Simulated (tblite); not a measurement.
# GFN1-xTB run of C3H7B− (SMILES [BH2-]C(=C)C)

Aim: the vertical ionisation energy of C3H7B− at GFN1-xTB, from 2 runs. Input form: a Python script.

The calculation is run with tblite 0.8.0.

8 further runs of the same task are left out: 8 set aside as unsound or not needed.

**1. The structure to begin with**

C3H7B− has 11 atoms, charge -1, and is taken as a doublet. As SMILES, `[BH2-]C(=C)C`. The coordinates come from a GFN2-xTB relaxation.

Bond lengths: B1–C2 1.494 Å, C2–C3 1.392 Å, C2–C4 1.522 Å, B1–H5 1.209 Å, B1–H6 1.203 Å, C3–H7 1.082 Å, C3–H8 1.087 Å, C4–H9 1.096 Å, C4–H10 1.096 Å, C4–H11 1.096 Å. Some angles: B1–C2–C3 126.1°, B1–C2–C4 119.0°, C3–C2–C4 115.0°, C2–B1–H5 121.4°, C2–B1–H6 122.3°, C2–C3–H7 121.3°, C2–C3–H8 123.1°, C2–C4–H9 111.4°, C2–C4–H10 111.4°, C2–C4–H11 112.0°.

**2. Energy and gradient at GFN1-xTB**

script.py

```python
import json
import numpy as np
from tblite.interface import Calculator

symbols = ["B", "C", "C", "C", "H", "H", "H", "H", "H", "H", "H"]
numbers = np.array([5, 6, 6, 6, 1, 1, 1, 1, 1, 1, 1])
positions = np.array([  # bohr
    [0.112930, 2.992060, -0.153937],
    [0.215429, 0.200046, 0.256681],
    [1.597763, -1.041523, 2.119933],
    [-1.296806, -1.520020, -1.483681],
    [-1.147442, 3.903985, -1.825853],
    [1.267836, 4.455785, 1.146780],
    [2.746679, -0.007219, 3.457367],
    [1.602809, -3.084883, 2.338612],
    [-3.304677, -1.014802, -1.485759],
    [-0.642356, -1.374606, -3.444272],
    [-1.152147, -3.508825, -0.925890],
])

xtb = Calculator("GFN1-xTB", numbers, positions, charge=-1, uhf=1)
xtb.set("accuracy", 0.1)
xtb.add("spin-polarization", 1.0)
result = xtb.singlepoint()

print(f"Energy: {result.get('energy'):.8f} Eh")
eps = np.atleast_2d(result.get("orbital-energies")) * 27.211386
occ = np.atleast_2d(result.get("orbital-occupations"))
filled = occ.sum(axis=0) if eps.shape[0] == 1 else occ[0]
homo = np.nonzero(filled > 0.5)[0].max()
print(f"HOMO {eps[0, homo]:.4f} eV")
if homo + 1 < eps.shape[1]:
    print(f"LUMO {eps[0, homo + 1]:.4f} eV, gap {eps[0, homo + 1] - eps[0, homo]:.4f} eV")
mu = result.get("dipole") * 2.541746
print(f"dipole: {np.linalg.norm(mu):.4f} D, components " + " ".join(f"{c:.4f}" for c in mu))
q = result.get("charges")
g = result.get("gradient")
print("atom     charge      dE/dx        dE/dy        dE/dz   (Eh/bohr)")
for i, s in enumerate(symbols):
    print(f"{s:<2}{i + 1:<3} {q[i]:9.4f} {g[i, 0]:12.7f} {g[i, 1]:12.7f} {g[i, 2]:12.7f}")
print(f"gradient norm {np.linalg.norm(g):.6f} Eh/bohr")
out = {k: np.asarray(result.get(k)).tolist() for k in ("energy", "gradient", "charges", "dipole", "orbital-energies", "orbital-occupations")}
out.update(symbols=symbols, positions=(positions * 0.529177210903).tolist())
json.dump(out, open("results.json", "w"))
```

Run with:

```console
$ python script.py
```

The program printed:

```text
------------------------------------------------------------
  cycle        total energy    energy error   density error
------------------------------------------------------------
      1     -11.63182823129  -1.1801487E+01   4.6512419E-01
      2     -11.64558097774  -1.3752746E-02   2.7875796E-01
      3     -11.64654058198  -9.5960424E-04   1.7147506E-02
      4     -11.64688915731  -3.4857533E-04   8.1162194E-03
      5     -11.64693245711  -4.3299803E-05   4.9054593E-03
      6     -11.64694504104  -1.2583929E-05   1.6213176E-03
      7     -11.64694686209  -1.8210477E-06   4.0005811E-04
      8     -11.64694695609  -9.4002960E-08   1.3080723E-04
      9     -11.64694696285  -6.7645871E-09   2.3805217E-05
     10     -11.64694696333  -4.7565329E-10   7.3741227E-06
     11     -11.64694696337  -3.8117065E-11   3.5569393E-06
     12     -11.64694696338  -7.7342577E-12   8.9898286E-07
------------------------------------------------------------

 total:                                   0.017 sec
Energy: -11.64694696 Eh
HOMO -2.1794 eV
LUMO 1.4379 eV, gap 3.6174 eV
dipole: 4.0786 D, components -1.1716 -3.7453 -1.1110
atom     charge      dE/dx        dE/dy        dE/dz   (Eh/bohr)
B 1     -0.1799    0.0006834    0.0049363    0.0003716
C 2     -0.0742    0.0015655   -0.0081652    0.0028962
C 3     -0.2461   -0.0034976    0.0029926   -0.0046568
C 4     -0.0738    0.0027997    0.0014941    0.0035436
H 5     -0.1546   -0.0003845    0.0006570   -0.0005178
H 6     -0.1457   -0.0003624    0.0002300   -0.0005237
H 7     -0.0271   -0.0010902   -0.0013116   -0.0012887
H 8     -0.0410    0.0002272   -0.0005261    0.0004102
H 9     -0.0179    0.0007685   -0.0003457   -0.0006547
H 10    -0.0187   -0.0008946   -0.0001866    0.0003677
H 11    -0.0209    0.0001849    0.0002251    0.0000523
gradient norm 0.013287 Eh/bohr
```

Run time: 0.35 s. Hardware: 1 thread of Intel Xeon at 2.50GHz (Skylake/Cascade Lake), shared host.

**3. Singlet neutral C3H7B, same level**

run.py

```python
import json
import numpy as np
from tblite.interface import Calculator
from tblite.interface import symbols_to_numbers

geometry = """
B      0.059760     1.583330    -0.081460
C      0.114000     0.105860     0.135830
C      0.845500    -0.551150     1.121820
C     -0.686240    -0.804360    -0.785130
H     -0.607200     2.065900    -0.966200
H      0.670910     2.357900     0.606850
H      1.453480    -0.003820     1.829560
H      0.848170    -1.632450     1.237540
H     -1.748760    -0.537010    -0.786230
H     -0.339920    -0.727410    -1.822630
H     -0.609690    -1.856790    -0.489960
"""
lines = [l.split() for l in geometry.strip().splitlines()]
symbols = [l[0] for l in lines]
numbers = np.array(symbols_to_numbers(symbols))
positions = np.array([l[1:4] for l in lines], float) / 0.52917721

tb = Calculator("GFN1-xTB", numbers, positions, charge=0, uhf=0)
tb.set("accuracy", 0.1)
tb.add("spin-polarization", 1.0)
res = tb.singlepoint()

print(f"Total energy: {res.get('energy') * 27.211386:.8f} eV")
eps = np.atleast_2d(res.get("orbital-energies")) * 27.211386
occ = np.atleast_2d(res.get("orbital-occupations"))
filled = occ.sum(axis=0) if eps.shape[0] == 1 else occ[0]
homo = np.nonzero(filled > 0.5)[0].max()
print(f"HOMO {eps[0, homo]:.4f} eV")
if homo + 1 < eps.shape[1]:
    print(f"LUMO {eps[0, homo + 1]:.4f} eV, gap {eps[0, homo + 1] - eps[0, homo]:.4f} eV")
mu = res.get("dipole") * 2.541746
print(f"Dipole moment: {np.linalg.norm(mu):.4f} D, components " + " ".join(f"{c:.4f}" for c in mu))
q = res.get("charges")
g = res.get("gradient")
print("atom     charge      dE/dx        dE/dy        dE/dz   (Eh/bohr)")
for i, s in enumerate(symbols):
    print(f"{s:<2}{i + 1:<3} {q[i]:9.4f} {g[i, 0]:12.7f} {g[i, 1]:12.7f} {g[i, 2]:12.7f}")
print(f"gradient norm {np.linalg.norm(g):.6f} Eh/bohr")
out = {k: np.asarray(res.get(k)).tolist() for k in ("energy", "gradient", "charges", "dipole", "orbital-energies", "orbital-occupations")}
out.update(symbols=symbols, positions=(positions * 0.529177210903).tolist())
json.dump(out, open("results.json", "w"))
```

Run with:

```console
$ python run.py
```

The program printed:

```text
------------------------------------------------------------
  cycle        total energy    energy error   density error
------------------------------------------------------------
      1     -11.44561786266  -1.1615276E+01   4.0325698E-01
      2     -11.44770241790  -2.0845552E-03   2.4203329E-01
      3     -11.44613830618   1.5641117E-03   2.6433292E-02
      4     -11.44824915260  -2.1108464E-03   5.7906835E-03
      5     -11.44828987799  -4.0725389E-05   9.6548991E-04
      6     -11.44829251860  -2.6406054E-06   2.4265757E-04
      7     -11.44829261032  -9.1725857E-08   4.0036330E-05
      8     -11.44829261257  -2.2448248E-09   1.2662073E-05
      9     -11.44829261292  -3.4641623E-10   1.5820680E-06
------------------------------------------------------------

 total:                                   0.010 sec
Total energy: -311.52390933 eV
HOMO -12.0531 eV
LUMO -8.6959 eV, gap 3.3572 eV
Dipole moment: 1.4603 D, components 0.1247 -1.4266 0.2860
atom     charge      dE/dx        dE/dy        dE/dz   (Eh/bohr)
B 1      0.1834   -0.0005930   -0.0299661    0.0023927
C 2     -0.0545   -0.0176871    0.0562400   -0.0273829
C 3     -0.0311    0.0212181   -0.0268423    0.0292410
C 4     -0.0856    0.0022108    0.0015416    0.0024203
H 5     -0.0915   -0.0043434    0.0051274   -0.0059624
H 6     -0.0919    0.0023476    0.0054369    0.0023560
H 7      0.0363    0.0001032   -0.0007660    0.0001379
H 8      0.0355    0.0008367   -0.0042419    0.0015730
H 9      0.0359   -0.0027530   -0.0015660   -0.0014563
H 10     0.0364   -0.0008544   -0.0020083   -0.0032319
H 11     0.0273   -0.0004855   -0.0029552   -0.0000875
gradient norm 0.085720 Eh/bohr
```

Run time: 0.34 s. Hardware: 1 thread of Intel Xeon at 2.50GHz (Skylake/Cascade Lake), shared host.

**4. Outcome**

Level: GFN1-xTB.

| quantity | value |
| --- | --- |
| doublet C3H7B−: total energy | -11.64695 Eh |
| doublet C3H7B−: HOMO energy (as the program lists it) | -2.18 eV |
| doublet C3H7B−: LUMO energy (as the program lists it) | 1.44 eV |
| doublet C3H7B−: largest force on an atom | 0.453 eV/Å |
| singlet neutral C3H7B: total energy | -11.44829 Eh |
| singlet neutral C3H7B: dipole moment | 1.46 D |
| singlet neutral C3H7B: HOMO energy | -12.05 eV |
| singlet neutral C3H7B: LUMO energy | -8.70 eV |
| singlet neutral C3H7B: HOMO–LUMO gap | 3.36 eV |
| singlet neutral C3H7B: largest force on an atom | 3.343 eV/Å |
| vertical detachment energy (to the singlet neutral) | 5.406 eV |

The vertical ionisation energy comes to 5.41 eV (125 kcal/mol). The largest force (doublet C3H7B−) is 0.45 eV/Å: the shape isn't a stationary point for this species at this level. Only the singlet of the ionised species was computed; a triplet could lie lower. xTB total energies overstate such differences by several eV unless an empirical shift is taken off; none is applied here. Mulliken charges (doublet C3H7B−) run from -0.25 on C3 to -0.02 on H9. Mulliken charges (singlet neutral C3H7B) run from -0.09 on H6 to +0.18 on B1.
